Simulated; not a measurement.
# CuF: one candidate of a structure search

Aim: relax a trial structure of CuF and see where it ends.

Method: DFT PBE, scalar-relativistic, plane waves, PAW.

1 further run of the same task is left out (it didn't finish).

**1. Starting point**

Symmetry: Pm-3m, No. 221, cubic system. The conventional cell has a = 2.961 Å, b = 2.961 Å, c = 2.961 Å, α = 90.00°, β = 90.00°, γ = 90.00°. Cu (site symmetry m-3m) has 8 F at 2.56 Å as nearest neighbours. F (site symmetry m-3m) has 8 Cu at 2.56 Å as nearest neighbours.

Structure file:

```
Cu F
1.0
     2.96072    0.00000    0.00000
     0.00000    2.96072    0.00000
     0.00000    0.00000    2.96072
Cu F
1 1
Direct
  0.00000 0.00000 0.00000
  0.50000 0.50000 0.50000
```

The cell is invented: species swapped into a database cell of YAg (Pm-3m, No. 221), with F on the Y sites and Cu on the Ag sites. Its size is a rough estimate.

**2. Probe: one point on a coarse mesh**

Contents of input.yaml:

```yaml
crystal:
  lattice:
    - [2.96071748, 0.0, 0.0]
    - [0.0, 2.96071748, 0.0]
    - [0.0, 0.0, 2.96071748]
  atoms:
    - { symbol: Cu, position: [0.0, 0.0, 0.0], spin: 1.0 }
    - { symbol: F, position: [0.5, 0.5, 0.5] }
basis:
  ecutwfc: 420
kpoints:
  mp_grid: { grid: [6, 6, 6] }
hamiltonian:
  xc: pbe
scf:
  occupations: { method: gaussian, width: 0.1 }
  lower_state_search: "off"
output:
  forces: true
  stress: true
  eigenvalues: true
  populations: true
magnetization:
  spin_polarized: true
```

Started as:

```console
dft run input.yaml --threads 1 --pin off --max-ram 2048MiB --backend cpu --events-out ev --progress --plain --runs-dir out
```

Standard output, shortened:

```text
Warning: RAYON_NUM_THREADS=1 ignored (pool sized by the plan → 1); use --threads N
[...]
Pseudopotentials: kind: paw
Pseudopotential: Cu, paw, valence charge 19, recommended cutoff 420 eV (normal), Cu.paw
Pseudopotential: F, paw, valence charge 7, recommended cutoff 420 eV (normal), F.paw
Functional definition: PBE
[...]
Crystal: 2 atoms, lattice volume = 25.953 Å³
Basis set: ecut = 420 eV, 485 PW (Γ), exchange–correlation on 40×40×40 points (8 copies of the dense FFT grid, shifted against one another)
Bands: 18, of which v1, the nominal top of the filled ones, is band 13 counted from 1 (12 counted from 0)
Symmetry: 48 space group operations
Space group: Pm-3m (ITA 221), of the structure as read, at distance tolerance 3.0e-5 Å
Magnetic group: BNS 221.92 (UNI 1594), of the structure as read, at distance tolerance 3.0e-5 Å
k-points: 20 of 216
[...]
Starting moments: Σ|m| = 1 μB on 1 of 2 sites
[...]
SCF iter   1: F=—  HF=-7437.122836 eV  |F-HF|=—  |Δ(HF+E_count)|=         —  Δρ=2.33e-1 (↑1.28e-1 ↓2.33e-1)  dr2=2.32e1  dr2_m=2.12e0  M=0.022 μB ∫|m|=0.053 μB  β_m=0.30  ethr=3.10e-3  ⟨swp⟩=5.2  Hψ=3032  notcnv=0
[...]
spin-set hold released at iteration 7 (site moments contracting): the magnetisation degrees of freedom join the quasi-Newton model from the next iteration; the mixer history was flushed
[...]
SCF iter  19: F=-7431.999538 eV  HF=-7431.999538 eV  |F-HF|=5.46e-12  |Δ(HF+E_count)|=  4.68e-10  Δρ=2.55e-7 (↑2.55e-7 ↓1.46e-7)  dr2=7.48e-12  dr2_m=7.27e-12  M=0.000 μB ∫|m|=0.000 μB  ethr=1.00e-12  ⟨swp⟩=1.0  Hψ=2067  notcnv=0
WARN: the starting moments were not kept: the SCF closed with an absolute magnetisation of 1.3e-5 μB, where they sum to 1 μB in size (1 site). That is at most 0.1 of that sum. Measured as dr2_m measures the in/out step, that magnetisation stands 4.4e-10 eV from none, at or under the [...]
SCF converged after 19 iterations
Magnetization: 0.0000 μB (13.0000 up, 13.0000 down)
Absolute magnetization: 0.0000 μB (∫|ρ↑−ρ↓|, with the PAW one-centre terms)
Spin contamination: 0.0000 ħ² per cell (⟨S²⟩ above its minimum at these occupations)
Per-site moments (μB) at R_I (Å): [(1.216055902787976e-5, 1.0576733273323164), (4.2545280009112013e-7, 1.0576733273323164)]
Free energy (F): -7431.999538 eV
[...]
E sigma→0 (E₀):  -7431.995800 eV
Entropy (-TS):   -0.007477 eV (-3.739 meV/atom)
Fermi energy:    7.621842 eV
[...]
--- Forces (eV/Å), atoms counted from 1 ---
  atom   1  Cu    -0.00000000    -0.00000000    -0.00000000
  atom   2  F      0.00000000     0.00000000     0.00000000
[...]
--- Stress (GPa, compression-positive) ---
      -10.810975      -0.000000       0.000000
        0.000000     -10.810975       0.000000
        0.000000       0.000000     -10.810975
  P = ⅓ Tr σ = -10.8110 GPa (-108.110 kbar)
--- Band table (eV; the first three rows and the last of 40) ---
  k-point 0 ↑: bands = ["-102.7318", "-60.1606", "-60.1606", "-60.1606", "-14.9958", "4.1716", "4.1716", "4.1716", "5.8424", "6.3200", "6.3200", "7.3496", "7.3496", "7.3496", "21.8821", "21.8821", "22.3314", "22.3314"]
[...]
--- Löwdin populations: 2 sites ---
  site symbol       q [e]    m [muB]
     0     Cu     18.3097     0.0000
     1      F      7.6124     0.0000
  spilling = 0.002995 (of n_electrons = 26.000000)
```

Run time: 2.2 s. Hardware: 1 thread of Arm Neoverse V2, shared host; peak memory 0.26 GiB.

Per atom:

| atom | Löwdin electrons |
| --- | --- |
| Cu1 | 18.31 |
| F2 | 7.61 |

Read-out: pressure -10.8 GPa, largest force 0.00 eV/Å, gap on this mesh none (metal). A guess like this is first relaxed loosely on the coarse mesh.

**3. Rough relaxation on the coarse mesh**

input.yaml, as its differences from that of step 2:

```diff
@@ -24 +24,6 @@
   spin_polarized: true
+relax:
+  adjacent_minimum: "off"
+  f_tol: 0.04
+  max_steps: 70
+  cell: { stress_tol: 0.4 }
```

Started as:

```console
dft run input.yaml --threads 1 --pin off --max-ram 2048MiB --backend cpu --events-out ev --progress --plain --runs-dir out
```

Standard output:

```text
Warning: RAYON_NUM_THREADS=1 ignored (pool sized by the plan → 1); use --threads N
Engine: dft, aarch64-unknown-linux-gnu
Pseudopotentials: kind: paw
Pseudopotential: Cu, paw, valence charge 19, recommended cutoff 420 eV (normal), Cu.paw
Pseudopotential: F, paw, valence charge 7, recommended cutoff 420 eV (normal), F.paw
Functional definition: PBE
  parameter kappa = 0.804
  parameter beta = 0.06672455060314922
  exchange = pbe_x(kappa = kappa, mu = beta*pi^2/3)
  correlation = pbe_c(beta = beta)
Crystal: 2 atoms, lattice volume = 25.953 Å³
Basis set: ecut = 420 eV, 485 PW (Γ), exchange–correlation on 40×40×40 points (8 copies of the dense FFT grid, shifted against one another)
Bands: 18, of which v1, the nominal top of the filled ones, is band 13 counted from 1 (12 counted from 0)
Symmetry: 48 space group operations
Space group: Pm-3m (ITA 221), of the structure as read, at distance tolerance 3.0e-5 Å
Magnetic group: BNS 221.92 (UNI 1594), of the structure as read, at distance tolerance 3.0e-5 Å
k-points: 20 of 216
Non-local potential: Cu, projectors of the file, l = 0: 3, l = 1: 2, l = 2: 3, l = 3: 1
Non-local potential: F, projectors of the file, l = 0: 2, l = 1: 2, l = 2: 1
PAW form: soft (Blöchl's): semilocal exchange-correlation on the pseudo side does not see the compensation charge
PAW one-centre angular grid: Cu, 590 points (default); XC on 64 Gauss nodes
PAW one-centre angular grid: F, 110 points (default); XC on 64 Gauss nodes
Initial density: superposition of atomic densities (chi_scale 0.1, normalization cell, long waves kept (reshape's long-wave potential 0.01 eV rms))
Starting moments: Σ|m| = 1 μB on 1 of 2 sites
Initial wavefunctions: pseudopotential atomic-orbital guess
Functional: x = pbe(κ = 0.804, μ = 0.2195149727645171), c = pbe(β = 0.06672455060314922)
SCF iter   1: F=—  HF=-7437.122836 eV  |F-HF|=—  |Δ(HF+E_count)|=         —  Δρ=2.33e-1 (↑1.28e-1 ↓2.33e-1)  dr2=2.32e1  dr2_m=2.12e0  M=0.022 μB ∫|m|=0.053 μB  β_m=0.30  ethr=3.10e-3  ⟨swp⟩=5.2  Hψ=3032  notcnv=0
preconditioner: auto → none  [metal: Δε(μ)=0.096 eV  Ē_g=15.681 eV  σ=0.100 eV  W_gap=0.45  n_scr=6 (ndim 8)  ℏωp=30.9 eV  f_vac=0.000  D(μ)=0.98/eV (n_scr^D=6)  sad-step TF]
SCF iter   2: F=—  HF=-7432.659563 eV  |F-HF|=—  |Δ(HF+E_count)|=    4.46e0  Δρ=1.06e-1 (↑4.56e-2 ↓1.06e-1)  dr2=2.90e0  dr2_m=1.01e0  M=0.009 μB ∫|m|=0.068 μB  β_m=0.30  ethr=3.10e-3  ⟨swp⟩=3.1  Hψ=1876  notcnv=0  defer=36
SCF iter   3: F=—  HF=-7431.976191 eV  |F-HF|=—  |Δ(HF+E_count)|=   6.83e-1  Δρ=4.79e-2 (↑4.79e-2 ↓3.98e-2)  dr2=1.43e-1  dr2_m=3.86e-1  M=0.065 μB ∫|m|=0.108 μB  β_m=0.30  ethr=3.10e-3  ⟨swp⟩=2.8  Hψ=1369  notcnv=0  defer=38
SCF iter   4: F=—  HF=-7431.911434 eV  |F-HF|=—  |Δ(HF+E_count)|=   6.48e-2  Δρ=3.24e-2 (↑2.72e-2 ↓3.24e-2)  dr2=4.22e-2  dr2_m=1.97e-1  M=0.065 μB ∫|m|=0.099 μB  β_m=0.30  ethr=5.49e-4  ⟨swp⟩=2.0  Hψ=1726  notcnv=0  defer=36
SCF iter   5: F=—  HF=-7431.970909 eV  |F-HF|=—  |Δ(HF+E_count)|=   5.95e-2  Δρ=2.68e-2 (↑2.68e-2 ↓1.36e-2)  dr2=3.00e-2  dr2_m=9.55e-2  M=0.065 μB ∫|m|=0.104 μB  β_m=0.30  ethr=1.62e-4  ⟨swp⟩=2.0  Hψ=1192  notcnv=0  defer=36
SCF iter   6: F=—  HF=-7431.981309 eV  |F-HF|=—  |Δ(HF+E_count)|=   1.04e-2  Δρ=2.07e-2 (↑2.07e-2 ↓8.89e-3)  dr2=2.16e-2  dr2_m=5.11e-2  M=0.065 μB ∫|m|=0.095 μB  β_m=0.30  ethr=1.15e-4  ⟨swp⟩=1.1  Hψ=1044  notcnv=0  defer=34
SCF iter   7: F=—  HF=-7431.995647 eV  |F-HF|=—  |Δ(HF+E_count)|=   1.43e-2  Δρ=1.14e-2 (↑1.14e-2 ↓1.03e-2)  dr2=1.57e-4  dr2_m=2.79e-2  M=0.064 μB ∫|m|=0.087 μB  β_m=0.30  ethr=8.32e-5  ⟨swp⟩=1.6  Hψ=792  notcnv=0  defer=34
Mixer restart at iter 7: flushing history
spin-set hold released at iteration 7 (site moments contracting): the magnetisation degrees of freedom join the quasi-Newton model from the next iteration; the mixer history was flushed
SCF iter   8: F=—  HF=-7431.997206 eV  |F-HF|=—  |Δ(HF+E_count)|=   1.56e-3  Δρ=8.07e-3 (↑8.07e-3 ↓8.03e-3)  dr2=1.28e-5  dr2_m=1.54e-2  M=0.064 μB ∫|m|=0.081 μB  β_m=0.65  ethr=6.03e-7  ⟨swp⟩=2.1  Hψ=1070  notcnv=0  defer=34
SCF iter   9: F=—  HF=-7432.001047 eV  |F-HF|=—  |Δ(HF+E_count)|=   3.84e-3  Δρ=4.86e-3 (↑4.86e-3 ↓2.11e-3)  dr2=7.39e-3  dr2_m=4.65e-4  M=0.049 μB ∫|m|=0.056 μB  β_m=0.44  ethr=4.91e-8  ⟨swp⟩=3.1  Hψ=1456  notcnv=0  defer=34
SCF iter  10: F=—  HF=-7431.999340 eV  |F-HF|=—  |Δ(HF+E_count)|=   1.71e-3  Δρ=1.28e-3 (↑1.02e-3 ↓1.28e-3)  dr2=6.13e-5  dr2_m=3.00e-4  M=0.046 μB ∫|m|=0.053 μB  β_m=0.40  ethr=4.91e-8  ⟨swp⟩=3.0  Hψ=1567  notcnv=0  defer=34
SCF iter  11: F=—  HF=-7431.999385 eV  |F-HF|=—  |Δ(HF+E_count)|=   4.51e-5  Δρ=6.47e-4 (↑6.34e-4 ↓6.47e-4)  dr2=2.15e-6  dr2_m=9.65e-5  M=0.041 μB ∫|m|=0.046 μB  β_m=0.70  ethr=4.91e-8  ⟨swp⟩=2.0  Hψ=1231  notcnv=0  defer=34
SCF iter  12: F=—  HF=-7431.999471 eV  |F-HF|=—  |Δ(HF+E_count)|=   8.68e-5  Δρ=5.27e-4 (↑3.75e-4 ↓5.27e-4)  dr2=1.75e-5  dr2_m=4.43e-5  M=0.035 μB ∫|m|=0.039 μB  β_m=0.85  ethr=8.27e-9  ⟨swp⟩=2.0  Hψ=1175  notcnv=0  defer=34
SCF iter  13: F=—  HF=-7431.999521 eV  |F-HF|=—  |Δ(HF+E_count)|=   4.93e-5  Δρ=2.25e-4 (↑1.52e-4 ↓2.25e-4)  dr2=1.20e-6  dr2_m=8.25e-6  M=0.022 μB ∫|m|=0.024 μB  β_m=0.93  ethr=8.27e-9  ⟨swp⟩=2.1  Hψ=1213  notcnv=0  defer=34
SCF iter  14: F=—  HF=-7431.999530 eV  |F-HF|=—  |Δ(HF+E_count)|=   9.58e-6  Δρ=1.72e-4 (↑1.72e-4 ↓1.21e-4)  dr2=4.74e-7  dr2_m=5.09e-6  M=0.016 μB ∫|m|=0.017 μB  β_m=0.96  ethr=4.62e-9  ⟨swp⟩=2.1  Hψ=1135  notcnv=0  defer=34
SCF iter  15: F=—  HF=-7431.999535 eV  |F-HF|=—  |Δ(HF+E_count)|=   5.13e-6  Δρ=9.23e-5 (↑9.23e-5 ↓9.05e-5)  dr2=3.24e-9  dr2_m=1.99e-6  M=0.010 μB ∫|m|=0.011 μB  β_m=0.98  ethr=3.85e-10  ⟨swp⟩=6.8  Hψ=3680  notcnv=0
SCF iter  16: F=—  HF=-7431.999538 eV  |F-HF|=—  |Δ(HF+E_count)|=   2.13e-6  Δρ=4.70e-5 (↑4.70e-5 ↓4.68e-5)  dr2=3.07e-9  dr2_m=5.21e-7  M=0.005 μB ∫|m|=0.006 μB  β_m=0.99  ethr=1.25e-11  ⟨swp⟩=5.0  Hψ=3115  notcnv=0
iter 17 did not close the SCF: its close was put off for a magnetic moment that had not settled (scf_convergence_deferred on its scf_iter line)
SCF iter  17: F=-7431.999538 eV  HF=-7431.999538 eV  |F-HF|=7.30e-10  |Δ(HF+E_count)|=   8.06e-7  Δρ=6.09e-6 (↑4.01e-6 ↓6.09e-6)  dr2=1.01e-9  dr2_m=5.77e-9  M=0.001 μB ∫|m|=0.001 μB  β_m=1.00  ethr=1.18e-11  ⟨swp⟩=5.1  Hψ=3119  notcnv=0
iter 18 did not close the SCF: its close was put off for a magnetic moment that had not settled (scf_convergence_deferred on its scf_iter line)
SCF iter  18: F=-7431.999538 eV  HF=-7431.999538 eV  |F-HF|=2.27e-11  |Δ(HF+E_count)|=   7.43e-9  Δρ=1.35e-6 (↑9.67e-7 ↓1.35e-6)  dr2=3.00e-11  dr2_m=3.15e-10  M=0.000 μB ∫|m|=0.000 μB  β_m=1.00  ethr=3.89e-12  ⟨swp⟩=1.3  Hψ=2109  notcnv=0
SCF iter  19: F=-7431.999538 eV  HF=-7431.999538 eV  |F-HF|=5.46e-12  |Δ(HF+E_count)|=  4.68e-10  Δρ=2.55e-7 (↑2.55e-7 ↓1.46e-7)  dr2=7.48e-12  dr2_m=7.27e-12  M=0.000 μB ∫|m|=0.000 μB  ethr=1.00e-12  ⟨swp⟩=1.0  Hψ=2067  notcnv=0
WARN: the starting moments were not kept: the SCF closed with an absolute magnetisation of 1.3e-5 μB, where they sum to 1 μB in size (1 site). That is at most 0.1 of that sum. Measured as dr2_m measures the in/out step, that magnetisation stands 4.4e-10 eV from none, at or under the dr2_threshold of 1.0e-7 eV: it is no larger than a step whose dr2_m would equal this threshold. The system may hold no moment; this SCF shows only that its start led to no more than that. To try another start: raise the starting moments (crystal.atoms[].spin, magnetization.per_species, magnetization.initial_magnetization, or on a non-collinear deck that types none of these the spinor_matrix: blocks that start its atoms; where the total moment is fixed, keep their sum and leave initial_magnetization as it is; typed ones take the place of any that the run laid by itself, positive ones on a crystal's lanthanoids without a Hubbard term where scf.initial_density.shell_occupations: [] is typed) or, if the notice of its spin-set hold's release reads "site moments contracting" or "site moments show no strong build", lengthen the hold (scf.mixing.spin_hold: { on: { confirm: 4 } }). Each may lead to a state that holds a moment. A second SCF, from the converged charge density, with the starting moments and any scf.initial_density.shell_occupations laid on it anew, would have followed, and was not run: the deck does not ask for one (magnetization.retry_lost_moments is false, the default). To let it run, set magnetization.retry_lost_moments: true and run the deck again, where that key's refused combinations let it; where memory then withholds it, that run's warning says so.
SCF 1 converged in 19 iterations: F = -7431.999538 eV  dr2 = 7.48e-12
relax step   1: F+E_penalty+E_count = -7431.99953836 eV  Δ(F+E_penalty+E_count) = +0.000e0 eV  max|allowed force component| = 2.033e-29 eV/Å  Δτ_max = 0.0000 Å  P = -10.811 GPa  Ω = 25.953 Å³  (19 SCF iters, dr2 threshold 1.00e-7 eV, accepted)
[... 23 lines left out ...]
relax step   2: F+E_penalty+E_count = -7432.16105212 eV  Δ(F+E_penalty+E_count) = -1.615e-1 eV  max|allowed force component| = 3.320e-30 eV/Å  Δτ_max = 0.0000 Å  P = -3.083 GPa  Ω = 22.745 Å³  energy of the carried Pulay correction = +1.253e-2 eV  (12 SCF iters, dr2 threshold 2.00e-7 eV, accepted)
[... 20 lines left out ...]
relax step   3: F+E_penalty+E_count = -7432.17253926 eV  Δ(F+E_penalty+E_count) = -1.149e-2 eV  max|allowed force component| = 5.358e-30 eV/Å  Δτ_max = 0.0000 Å  P = +1.195 GPa  Ω = 21.678 Å³  energy of the carried Pulay correction = +1.708e-2 eV  (11 SCF iters, dr2 threshold 2.00e-7 eV, accepted)
[... 19 lines left out ...]
relax step   4: F+E_penalty+E_count = -7432.17236128 eV  Δ(F+E_penalty+E_count) = +1.780e-4 eV  max|allowed force component| = 3.139e-30 eV/Å  Δτ_max = 0.0000 Å  P = -0.004 GPa  Ω = 21.948 Å³  energy of the carried Pulay correction = +1.590e-2 eV  (10 SCF iters, dr2 threshold 2.00e-7 eV, accepted)
[... 11 lines left out ...]
relax step   5: F+E_penalty+E_count = -7432.16530610 eV  Δ(F+E_penalty+E_count) = +7.055e-3 eV  max|allowed force component| = 1.118e-30 eV/Å  Δτ_max = 0.0000 Å  P = -0.588 GPa  Ω = 21.948 Å³  stress off target by 5.88e-1 GPa  SCF on the basis re-selected at this cell (its energy is not comparable with the rows above)  (6 SCF iters)
[... 18 lines left out ...]
relax step   6: F+E_penalty+E_count = -7432.16608169 eV  Δ(F+E_penalty+E_count) = -7.756e-4 eV  max|allowed force component| = 3.188e-30 eV/Å  Δτ_max = 0.0000 Å  P = +0.017 GPa  Ω = 21.814 Å³  energy of the carried Pulay correction = +5.355e-4 eV  (9 SCF iters, dr2 threshold 2.00e-7 eV, accepted)
[... 9 lines left out ...]
relax step   7: F+E_penalty+E_count = -7432.16550263 eV  Δ(F+E_penalty+E_count) = +5.791e-4 eV  max|allowed force component| = 1.019e-30 eV/Å  Δτ_max = 0.0000 Å  P = -0.014 GPa  Ω = 21.814 Å³  stress off target by 1.36e-2 GPa  SCF on the basis re-selected at this cell (its energy is not comparable with the rows above)  (5 SCF iters)
basis re-selected at this cell: Δ(F+E_penalty+E_count) = +5.791e-4 eV, ΔP = -0.030 GPa vs the last step (what re-selecting the basis moved, of the pressure what is left beyond the Pulay correction that the steps carried, after the strain that the cell walked since its last selection, with what the two solves' SCF thresholds leave and, on support functions, any second-order correction that the steps lacked; it is no measure of the basis error at this ecutwfc). This SCF's stress stands 1.36e-2 GPa from its target on what of the cell is left free (relax.cell.stress_tol is 4.00e-1 GPa) and its largest allowed force component is 1.02e-30 eV/Å (relax.f_tol is 4.00e-2 eV/Å): within both
SCF converged after 5 iterations
Magnetization: -0.0000 μB (13.0000 up, 13.0000 down)
Absolute magnetization: 0.0000 μB (∫|ρ↑−ρ↓|, with the PAW one-centre terms)
Spin contamination: 0.0000 ħ² per cell (⟨S²⟩ above its minimum at these occupations)
Per-site moments (μB) at R_I (Å): [(-8.814817724861281e-6, 0.9981635128781299), (1.213417263776828e-7, 0.9981635128781299)]
Free energy (F): -7432.165503 eV
Harris-Foulkes:  -7432.165503 eV  (|F-HF|=3.15e-10)
Internal energy: -7432.158972 eV  (E = F + TS)
E sigma→0 (E₀):  -7432.162237 eV
Entropy (-TS):   -0.006531 eV (-3.265 meV/atom)
Fermi energy:    10.422196 eV
--- Per-component energies (eV) ---
  E_band       = -442.847986
  E_kinetic    = 505.490883
  E_local      = -4988.520826  (includes V_loc(G=0)·N_el)
  E_nonlocal   = 485.716065
  E_hartree    = 2160.207519
  E_xc         = -165.600223
  E_vxc        = -212.806864  (∫ρ·V_xc dr)
  E_paw        = -1882.263068  (= ΣΔE_a)
  E_vpaw       = -553.144121  (= ΣTr[D̂ρ^β])
  E_aug_tail   = 0.002309  (compensation charges beyond the density's cutoff)
  E_ewald      = -3547.191632
  E_smearing   = -0.006531  (= −TS)
  E_closure    = -0.000000  (closes the sum)
  Σ components = -7432.165503   (vs F -7432.165503, Δ=0.00e0)
--- Forces (eV/Å), atoms counted from 1 ---
  atom   1  Cu     0.00000000    -0.00000000    -0.00000000
  atom   2  F      0.00000000     0.00000000     0.00000000
  max |Σ_I F_I| component: 2.17e-30 eV/Å
--- Stress (GPa, compression-positive) ---
       -0.013574       0.000000      -0.000000
        0.000000      -0.013574      -0.000000
       -0.000000      -0.000000      -0.013574
  P = ⅓ Tr σ = -0.0136 GPa (-0.136 kbar)
--- Band table (eV; the first three rows and the last of 40) ---
  k-point 0 ↑: bands = ["-100.0966", "-57.5219", "-57.5219", "-57.5219", "-13.2999", "6.2181", "6.2181", "6.2181", "8.5247", "8.6674", "8.6674", "10.0700", "10.0700", "10.0700", "25.4728", "25.4728", "26.8129", "26.8129"]
  k-point 1 ↑: bands = ["-100.0963", "-57.5269", "-57.5215", "-57.5215", "-13.2134", "5.0255", "6.1980", "6.1980", "8.7184", "8.9961", "9.8074", "10.0813", "10.1071", "10.1071", "22.1461", "25.7771", "26.8184", "26.8184"]
  k-point 2 ↑: bands = ["-100.0957", "-57.5369", "-57.5208", "-57.5208", "-13.0340", "3.5967", "6.1563", "6.1563", "8.8218", "9.6684", "10.1040", "10.1894", "10.1894", "11.9413", "18.2487", "26.6797", "26.7413", "26.7413"]
  k-point 19 ↓: bands = ["-100.0928", "-57.5385", "-57.5385", "-57.5385", "-12.4348", "4.4530", "4.4530", "4.4530", "10.3500", "10.3500", "10.3500", "10.3957", "10.3957", "17.2447", "17.2447", "17.2447", "21.1931", "28.3021"]
--- Relaxed structure (5 steps of the walk, 5 accepted, 2 SCFs on fresh bases) ---
  F+E_penalty+E_count = -7432.16550263 eV   max|allowed force component| = 1.019e-30 eV/Å   (the final SCF, on the basis selected at the relaxed cell)
  cell:  # Å, volume = 21.8143 Å³
    - [2.7941332017233975, 8.024708101613483e-35, -1.283953296258157e-34]
    - [-4.333342374871281e-34, 2.7941332017233975, 6.419766481290786e-35]
    - [-2.5679065925163148e-34, 6.419766481290786e-35, 2.7941332017233975]
  atoms:
    - { symbol: Cu, position: [-1.30098866737187e-34, -8.131179171093909e-36, 3.25247166843214e-35] }
    - { symbol: F, position: [0.5, 0.5, 0.5] }
--- Löwdin populations: 2 sites ---
  site symbol       q [e]    m [muB]
     0     Cu     18.3116    -0.0000
     1      F      7.6085    -0.0000
  spilling = 0.003073 (of n_electrons = 26.000000)
```

Run time: 9.3 s. Hardware: 1 thread of Arm Neoverse V2, shared host; peak memory 0.28 GiB.

Relaxation path:

```csv
step,energy from step 1 (eV/cell),largest force component (eV/Å),pressure (GPa),volume (Å³)
1,0.0000,0.0000,-10.81,25.95
2,-0.1615,0.0000,-3.08,22.75
3,-0.1730,0.0000,1.19,21.68
4,-0.1728,0.0000,0.00,21.95
5,-0.1658,0.0000,-0.59,21.95
6,-0.1665,0.0000,0.02,21.81
7,-0.1660,0.0000,-0.01,21.81
```

Step 1 is the start. Steps 5, 7 each repeat the geometry before them on a plane-wave basis chosen anew, so the energy can jump there without any move.

|  | before | after | change |
| --- | --- | --- | --- |
| a (Å) | 2.961 | 2.794 | -5.6 % |
| b (Å) | 2.961 | 2.794 | -5.6 % |
| c (Å) | 2.961 | 2.794 | -5.6 % |
| volume (Å³/atom) | 12.98 | 10.91 | -15.9 % |
| shortest distance (Å) | 2.564 | 2.420 | -5.6 % |
| space group (0.01 Å) | Pm-3m | Pm-3m | same |

Forces and stress were held to the start's 48 operations: a distortion of lower symmetry was not tested.

Per atom:

```
atom  Löwdin electrons
 Cu1             18.31
  F2              7.61
```

(Continued in part 2 of 2.)
